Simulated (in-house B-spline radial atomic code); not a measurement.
# Nd¹⁶⁺: excited configurations

How much energy does it take to promote electrons of Nd¹⁶⁺ to other shells? Each configuration is solved by itself and compared with the reference.

Method: non-relativistic Hartree-Fock, average of configuration, point nucleus, basis-set limit. Code: in-house B-spline radial atomic code version 1.

### 1 The system

```
element       : neodymium (Z = 60)
charge        : +16
electrons     : 44
configuration : [Kr] 4d8
Hamiltonian   : non-relativistic
nucleus       : point
```

The outer shells:

[Kr] 4d8
```
[Kr] core
4d [↑↓][↑↓][↑↓][↑ ][↑ ]
```

The boxes draw the filling by Hund's rule, which heavy ions in jj coupling don't follow; these runs average over all states of the configuration.

Settings of the run:

```ini
Z = 60
electrons = 44.0
configuration = [Kr] 4d8
hamiltonian = nr
method = hf
spin_polarised = False
```

This reference run was done before. Its total energy is -9198.350134 hartree, and its levels are (the highest eight at most):

```csv
orbital,occupation,energy (eV),<r> (bohr)
2s,2,-6982.43,0.1080
2p,6,-6624.43,0.09186
3s,2,-1832.42,0.2797
3p,6,-1674.59,0.2698
3d,10,-1384.50,0.2414
4s,2,-637.89,0.6154
4p,6,-573.19,0.6269
4d,8,-460.91,0.6480
```

### 2 Run with [Ar] 3d10 4s2 4p5 4d7 5g1 6f1

Settings of the run:

```ini
Z = 60
electrons = 44.0
configuration = [Ar] 3d10 4s2 4p5 4d7 5g1 6f1
hamiltonian = nr
method = hf
spin_polarised = False
```

From the run's result record (rounded, not every field):

```text
{
  "status": "converged",
  "iterations": 9,
  "energy [hartree]": {"total": -9170.65675488, "kinetic": 9170.65673851, "nuclear": -21093.8139855, "coulomb": 2946.39355345, "exact_exchange": -193.893061298},
  "orbitals [hartree, bohr; first row names the columns]": [
    ["name", "occ", "eps", "<r>"],
    ["1s", 2.0, -1542.5018, 0.025297],
    ["2s", 2.0, -258.55785, 0.10797],
    ["2p", 6.0, -245.4183, 0.091845],
    ["3s", 2.0, -69.084762, 0.27924],
    ["3p", 6.0, -63.286374, 0.26964],
    ["3d", 10.0, -52.666702, 0.24083],
    ["4s", 2.0, -24.612503, 0.60793],
    ["4p", 5.0, -22.307993, 0.61712],
    ["4d", 7.0, -18.175285, 0.63359],
    ["5g", 1.0, -6.2021193, 1.4547],
    ["6f", 1.0, -4.7783061, 2.3229]
  ],
  "sum_r [bohr^k]": {"-1": 351.5636, "1": 17.91653, "2": 16.09345},
  "energy_minus_base [hartree]": 27.6933789
}
```

It took 0.24 s on 1 thread, shared host.

energy_minus_base is the energy less that of the reference run.

### 3 The excitation energies

| net move | configuration | energy above the reference (eV) | largest <r> (bohr) |
| --- | --- | --- | --- |
| 4d, 4p → 5g, 6f | [Ar] 3d10 4s2 4p5 4d7 5g1 6f1 | 753.58 | 2.32 |

The promotion costs 753.58 eV. 1 of them lies more than 2 % above the ionisation threshold that Koopmans' theorem gives (460.91 eV), where such states can decay by emitting an electron. These are averages over configurations, without correlation, not spectroscopic levels.
